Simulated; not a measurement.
# TiCl2: energy against volume, part 2 of 2

This session on TiCl2 sets out to follow energy and moments against volume.

DFT PBE, scalar-relativistic, plane waves, PAW. The steps go on from the part before.

### 6 V/V0 = 1.04, start: ferromagnetic

input.yaml

```yaml
crystal:
  lattice:
    - [0.0, 3.1709563791, 3.1709563791]
    - [3.1709563791, 0.0, 3.1709563791]
    - [3.1709563791, 3.1709563791, 0.0]
  atoms:
    - { symbol: Ti, position: [0.0, 0.0, 0.0], spin: 1.0 }
    - { symbol: Cl, position: [0.25, 0.25, 0.25] }
    - { symbol: Cl, position: [0.75, 0.75, 0.75] }
basis:
  ecutwfc: 420
kpoints:
  mp_grid: { grid: [8, 8, 8] }
hamiltonian:
  xc: pbe
scf:
  occupations: { method: gaussian, width: 0.02 }
output:
  forces: true
  stress: true
  eigenvalues: true
  populations: true
magnetization:
  spin_polarized: true
```

Started as:

```bash
$ dft run input.yaml --threads 1 --pin off --max-ram 2560MiB --backend cpu --events-out ev --progress --plain --runs-dir out
```

Log, cut to the lines that bear on the results:

```text
[...]
SCF converged after 10 iterations
Magnetization: 2.0000 μB (14.0000 up, 12.0000 down)
Absolute magnetization: 2.1150 μB (∫|ρ↑−ρ↓|, with the PAW one-centre terms)
Spin contamination: 0.0072 ħ² per cell (⟨S²⟩ above its minimum at these occupations)
Per-site moments (μB) at R_I (Å): [(1.6348554177624248, 1.132778121169579), (-0.015413831174826306, 1.1327781211695793), (-0.015413831174826382, 1.132778121169579)]
Free energy (F): -4662.205427 eV
[...]
E sigma→0 (E₀):  -4662.205427 eV
Fermi energy:    8.224731 eV
[...]
--- Forces (eV/Å), atoms counted from 1 ---
  atom   1  Ti    -0.00000000     0.00000000     0.00000000
  atom   2  Cl     0.00000000     0.00000000    -0.00000000
  atom   3  Cl    -0.00000000    -0.00000000     0.00000000
[...]
--- Stress (GPa, compression-positive) ---
       -1.984558      -0.000000       0.000000
        0.000000      -1.984558       0.000000
        0.000000       0.000000      -1.984558
  P = ⅓ Tr σ = -1.9846 GPa (-19.846 kbar)
--- Band table (eV; the first three rows and the last of 58) ---
  k-point 0 ↑: bands = ["-50.0011", "-26.2928", "-26.2928", "-26.2928", "-9.5674", "-7.7549", "1.8340", "1.8340", "1.8340", "4.3728", "4.3728", "4.3728", "7.3035", "7.3035", "9.8559", "9.8559", "9.8559", "9.9103"]
[...]
--- Löwdin populations: 3 sites ---
  site symbol       q [e]    m [muB]
     0     Ti     11.1315     2.0347
     1     Cl      7.3799    -0.0370
     2     Cl      7.3799    -0.0370
  spilling = 0.004181 (of n_electrons = 26.000000)
```

Wall time 10 s (1 thread of Intel Xeon at 2.50GHz (Skylake/Cascade Lake), shared host); peak memory 0.39 GiB.

This run gives -1554.0685 eV/atom at zero smearing, pressure -1.98 GPa and a gap of 0.97 eV on the mesh. Site moments in spheres: Ti +1.63 μB; cell moment 2.00 μB.

### 7 V/V0 = 1.1, start: ferromagnetic

input.yaml, as its differences from that of step 6:

```diff
@@ -2,5 +2,5 @@
   lattice:
-    - [0.0, 3.1709563791, 3.1709563791]
-    - [3.1709563791, 0.0, 3.1709563791]
-    - [3.1709563791, 3.1709563791, 0.0]
+    - [0.0, 3.2307998176, 3.2307998176]
+    - [3.2307998176, 0.0, 3.2307998176]
+    - [3.2307998176, 3.2307998176, 0.0]
   atoms:
```

Started as:

```bash
$ dft run input.yaml --threads 1 --pin off --max-ram 2560MiB --backend cpu --events-out ev --progress --plain --runs-dir out
```

Log:

```text
Warning: RAYON_NUM_THREADS=1 ignored (pool sized by the plan → 1); use --threads N
[... 9 set-up lines as earlier in the session ...]
Crystal: 3 atoms, lattice volume = 67.447 Å³
Basis set: ecut = 420 eV, 1363 PW (Γ), exchange–correlation on 64×64×64 points (8 copies of the dense FFT grid, shifted against one another)
Bands: 18, of which v1, the nominal top of the filled ones, is band 13 counted from 1 (12 counted from 0)
[... 1 set-up line as earlier in the session ...]
Space group: Fm-3m (ITA 225), of the structure as read, at distance tolerance 4.1e-5 Å
Magnetic group: BNS 225.116 (UNI 1618), of the structure as read, at distance tolerance 4.1e-5 Å
k-points: 29 of 512
[... 6 set-up lines as earlier in the session ...]
Starting moments: Σ|m| = 1 μB on 1 of 3 sites
[... 2 set-up lines as earlier in the session ...]
SCF iter   1: F=—  HF=-4663.156824 eV  |F-HF|=—  |Δ(HF+E_count)|=         —  Δρ=9.11e-2 (↑9.11e-2 ↓1.75e-2)  dr2=9.05e0  dr2_m=1.23e0  M=2.000 μB ∫|m|=2.378 μB  β_m=0.30  ethr=3.10e-3  ⟨swp⟩=5.9  Hψ=4415  notcnv=0
Mixer restart at iter 1: flushing history
preconditioner: auto → none  [insulator: Δε(μ)=0.294 eV  Ē_g=7.516 eV  σ=0.020 eV  W_gap=1.00  n_scr=14 (ndim 8)  ℏωp=19.2 eV  f_vac=0.026  D(μ)=0.00/eV (n_scr^D=0)  ε∞_Penn≈7.5]
SCF iter   2: F=—  HF=-4662.040689 eV  |F-HF|=—  |Δ(HF+E_count)|=    1.12e0  Δρ=2.99e-2 (↑2.99e-2 ↓1.79e-2)  dr2=1.98e-1  dr2_m=2.45e-1  M=2.000 μB ∫|m|=2.083 μB  β_m=0.31  ethr=3.10e-3  ⟨swp⟩=3.0  Hψ=2778  notcnv=0  defer=30
SCF iter   3: F=—  HF=-4662.191364 eV  |F-HF|=—  |Δ(HF+E_count)|=         —  Δρ=2.17e-2 (↑2.17e-2 ↓1.19e-2)  dr2=8.26e-2  dr2_m=1.24e-1  M=2.000 μB ∫|m|=2.078 μB  β_m=1.00  ethr=7.63e-4  ⟨swp⟩=2.0  Hψ=1536  notcnv=0  defer=30
Mixer restart at iter 3: flushing history
SCF iter   4: F=—  HF=-4662.137908 eV  |F-HF|=—  |Δ(HF+E_count)|=   5.35e-2  Δρ=3.62e-3 (↑3.62e-3 ↓2.27e-3)  dr2=2.81e-2  dr2_m=7.93e-4  M=2.000 μB ∫|m|=2.122 μB  β_m=0.31  ethr=1.92e-4  ⟨swp⟩=3.0  Hψ=2385  notcnv=0  defer=30
SCF iter   5: F=—  HF=-4662.132344 eV  |F-HF|=—  |Δ(HF+E_count)|=   5.56e-3  Δρ=9.68e-4 (↑9.68e-4 ↓6.95e-4)  dr2=8.02e-4  dr2_m=2.28e-4  M=2.000 μB ∫|m|=2.115 μB  β_m=0.33  ethr=1.08e-4  ⟨swp⟩=2.4  Hψ=1785  notcnv=0  defer=30
SCF iter   6: F=—  HF=-4662.132408 eV  |F-HF|=—  |Δ(HF+E_count)|=   6.42e-5  Δρ=5.61e-4 (↑5.61e-4 ↓4.21e-4)  dr2=1.40e-4  dr2_m=1.10e-4  M=2.000 μB ∫|m|=2.117 μB  β_m=0.51  ethr=3.09e-6  ⟨swp⟩=2.3  Hψ=1815  notcnv=0  defer=30
SCF iter   7: F=—  HF=-4662.132589 eV  |F-HF|=—  |Δ(HF+E_count)|=   1.81e-4  Δρ=1.61e-4 (↑1.61e-4 ↓1.29e-4)  dr2=3.07e-6  dr2_m=1.17e-5  M=2.000 μB ∫|m|=2.120 μB  β_m=0.68  ethr=5.39e-7  ⟨swp⟩=2.2  Hψ=1843  notcnv=0  defer=30
SCF iter   8: F=—  HF=-4662.132591 eV  |F-HF|=—  |Δ(HF+E_count)|=   1.90e-6  Δρ=3.26e-5 (↑3.26e-5 ↓1.94e-5)  dr2=7.93e-7  dr2_m=1.82e-7  M=2.000 μB ∫|m|=2.121 μB  β_m=0.84  ethr=1.18e-8  ⟨swp⟩=2.2  Hψ=1808  notcnv=0  defer=30
SCF iter   9: F=—  HF=-4662.132591 eV  |F-HF|=—  |Δ(HF+E_count)|=   8.45e-9  Δρ=1.40e-5 (↑1.40e-5 ↓7.64e-6)  dr2=2.25e-7  dr2_m=1.25e-8  M=2.000 μB ∫|m|=2.121 μB  β_m=0.73  ethr=3.05e-9  ⟨swp⟩=2.0  Hψ=1793  notcnv=0  defer=30
SCF iter  10: F=-4662.132591 eV  HF=-4662.132591 eV  |F-HF|=1.30e-8  |Δ(HF+E_count)|=   7.01e-8  Δρ=3.76e-6 (↑3.76e-6 ↓2.18e-6)  dr2=1.46e-8  dr2_m=1.72e-9  M=2.000 μB ∫|m|=2.121 μB  ethr=3.85e-10  ⟨swp⟩=5.1  Hψ=4216  notcnv=0
SCF 1 converged in 10 iterations: F = -4662.132591 eV  dr2 = 1.46e-8
SCF converged after 10 iterations
Magnetization: 2.0000 μB (14.0000 up, 12.0000 down)
Absolute magnetization: 2.1207 μB (∫|ρ↑−ρ↓|, with the PAW one-centre terms)
Spin contamination: 0.0073 ħ² per cell (⟨S²⟩ above its minimum at these occupations)
Per-site moments (μB) at R_I (Å): [(1.6687113743260058, 1.1541563205907888), (-0.018815670514588313, 1.154156320590789), (-0.018815670514588358, 1.1541563205907888)]
Free energy (F): -4662.132591 eV
Harris-Foulkes:  -4662.132591 eV  (|F-HF|=1.30e-8)
Internal energy: -4662.132591 eV  (E = F + TS)
E sigma→0 (E₀):  -4662.132591 eV
Fermi energy:    7.461121 eV
--- Per-component energies (eV) ---
  E_band       = -251.655750
  E_kinetic    = 591.283481
  E_local      = -1597.578794  (includes V_loc(G=0)·N_el)
  E_nonlocal   = 70.363776
  E_hartree    = 607.621595
  E_xc         = -309.939657
  E_vxc        = -363.561294  (∫ρ·V_xc dr)
  E_paw        = -2368.355267  (= ΣΔE_a)
  E_vpaw       = -167.401295  (= ΣTr[D̂ρ^β])
  E_aug_tail   = 0.000306  (compensation charges beyond the density's cutoff)
  E_ewald      = -1655.528032
  E_smearing   = -0.000000  (= −TS)
  E_closure    = -0.000000  (closes the sum)
  Σ components = -4662.132591   (vs F -4662.132591, Δ=0.00e0)
--- Forces (eV/Å), atoms counted from 1 ---
  atom   1  Ti    -0.00000000     0.00000000     0.00000000
  atom   2  Cl     0.00000000     0.00000000     0.00000000
  atom   3  Cl     0.00000000    -0.00000000    -0.00000000
  max |Σ_I F_I| component: 2.54e-17 eV/Å
--- Stress (GPa, compression-positive) ---
       -4.234361      -0.000000      -0.000000
       -0.000000      -4.234361       0.000000
        0.000000       0.000000      -4.234361
  P = ⅓ Tr σ = -4.2344 GPa (-42.344 kbar)
--- Band table (eV; the first three rows and the last of 58) ---
  k-point 0 ↑: bands = ["-50.7773", "-27.0619", "-27.0619", "-27.0619", "-9.9499", "-8.3598", "1.4306", "1.4306", "1.4306", "3.7534", "3.7534", "3.7534", "6.6214", "6.6214", "8.9544", "8.9865", "8.9865", "8.9865"]
  k-point 1 ↑: bands = ["-50.7773", "-27.0629", "-27.0620", "-27.0620", "-9.8858", "-8.4254", "1.4903", "1.4903", "1.5286", "3.4567", "3.5917", "3.5917", "6.7062", "6.7062", "8.7170", "8.9035", "8.9035", "9.4259"]
  k-point 2 ↑: bands = ["-50.7772", "-27.0653", "-27.0624", "-27.0624", "-9.7069", "-8.6043", "1.6612", "1.6612", "1.7516", "2.8665", "3.2170", "3.2170", "6.8388", "6.8388", "8.2710", "8.7717", "8.7717", "10.4665"]
  k-point 28 ↓: bands = ["-49.1953", "-25.4869", "-25.4869", "-25.4839", "-9.1280", "-9.1280", "0.7127", "0.9074", "2.4373", "2.4373", "3.9000", "4.2810", "8.8547", "8.8547", "9.1530", "9.2156", "9.2630", "12.3117"]
--- Löwdin populations: 3 sites ---
  site symbol       q [e]    m [muB]
     0     Ti     11.0859     2.0428
     1     Cl      7.4061    -0.0377
     2     Cl      7.4061    -0.0377
  spilling = 0.003921 (of n_electrons = 26.000000)
```

Wall time 14 s (1 thread of Intel Xeon at 2.50GHz (Skylake/Cascade Lake), shared host); peak memory 0.41 GiB.

Read-out: -1554.0442 eV/atom at zero smearing, pressure -4.23 GPa and a gap of 0.94 eV on the mesh. Site moments in spheres: Ti +1.67 μB; cell moment 2.00 μB.

### 8 V/V0 = 1.18, start: ferromagnetic

input.yaml, as its differences from that of step 7:

```diff
@@ -2,5 +2,5 @@
   lattice:
-    - [0.0, 3.2307998176, 3.2307998176]
-    - [3.2307998176, 0.0, 3.2307998176]
-    - [3.2307998176, 3.2307998176, 0.0]
+    - [0.0, 3.3072966965, 3.3072966965]
+    - [3.3072966965, 0.0, 3.3072966965]
+    - [3.3072966965, 3.3072966965, 0.0]
   atoms:
```

Started as:

```bash
$ dft run input.yaml --threads 1 --pin off --max-ram 2560MiB --backend cpu --events-out ev --progress --plain --runs-dir out
```

Log, cut to the lines that bear on the results:

```text
[...]
SCF converged after 10 iterations
Magnetization: 2.0000 μB (14.0000 up, 12.0000 down)
Absolute magnetization: 2.1278 μB (∫|ρ↑−ρ↓|, with the PAW one-centre terms)
Spin contamination: 0.0074 ħ² per cell (⟨S²⟩ above its minimum at these occupations)
Per-site moments (μB) at R_I (Å): [(1.7084825979347222, 1.181483719771308), (-0.022554007594615372, 1.181483719771308), (-0.02255400759461537, 1.181483719771308)]
Free energy (F): -4661.969468 eV
[...]
E sigma→0 (E₀):  -4661.969468 eV
Fermi energy:    6.547496 eV
[...]
--- Forces (eV/Å), atoms counted from 1 ---
  atom   1  Ti    -0.00000000     0.00000000     0.00000000
  atom   2  Cl    -0.00000000     0.00000000     0.00000000
  atom   3  Cl    -0.00000000    -0.00000000    -0.00000000
[...]
--- Stress (GPa, compression-positive) ---
       -6.268444       0.000000      -0.000000
       -0.000000      -6.268444       0.000000
        0.000000      -0.000000      -6.268444
  P = ⅓ Tr σ = -6.2684 GPa (-62.684 kbar)
--- Band table (eV; the first three rows and the last of 58) ---
  k-point 0 ↑: bands = ["-51.7085", "-27.9860", "-27.9860", "-27.9860", "-10.4044", "-9.0611", "0.9566", "0.9566", "0.9566", "3.0329", "3.0329", "3.0329", "5.7924", "5.7924", "7.8372", "7.9514", "7.9514", "7.9514"]
[...]
--- Löwdin populations: 3 sites ---
  site symbol       q [e]    m [muB]
     0     Ti     11.0319     2.0512
     1     Cl      7.4362    -0.0386
     2     Cl      7.4362    -0.0386
  spilling = 0.003681 (of n_electrons = 26.000000)
```

Wall time 13 s (1 thread of Intel Xeon at 2.50GHz (Skylake/Cascade Lake), shared host); peak memory 0.41 GiB.

Result: -1553.9898 eV/atom at zero smearing, pressure -6.27 GPa and a gap of 0.91 eV on the mesh. Site moments in spheres: Ti +1.71 μB; cell moment 2.00 μB.

### 9 The sweep of the volume side by side

The cell is scaled evenly at fixed fractional positions; V0 is the volume of the base cell. Start: ferromagnetic. Site moments are spin moments in atom-centred spheres that scale with the neighbour distance.

| V/V0 | energy above the lowest (meV/atom) | pressure (GPa) | cell moment (μB) | site moments (μB) |
| --- | --- | --- | --- | --- |
| 0.80 | 212 | 20.4 | 2.00 | Ti +1.45 |
| 0.86 | 90.8 | 11.7 | 2.00 | Ti +1.51 |
| 0.92 | 26.1 | 5.5 | 2.00 | Ti +1.55 |
| 0.96 | 6.00 | 2.5 | 2.00 | Ti +1.58 |
| 1.00 | 0.00 | 0.0 | 2.00 | Ti +1.61 |
| 1.04 | 5.28 | -2.0 | 2.00 | Ti +1.64 |
| 1.10 | 29.6 | -4.2 | 2.00 | Ti +1.67 |
| 1.18 | 83.9 | -6.3 | 2.00 | Ti +1.71 |

### 10 Outcome

What follows sums up all 2 parts.

| quantity | value |
| --- | --- |
| lowest point, start “ferromagnetic” | V/V0 = 1.00 |

What this shows: For the start “ferromagnetic” the lowest point lies at V/V0 = 1.00. The pressure passes through zero near V/V0 = 1.000, about 20.43 Å³/atom. 
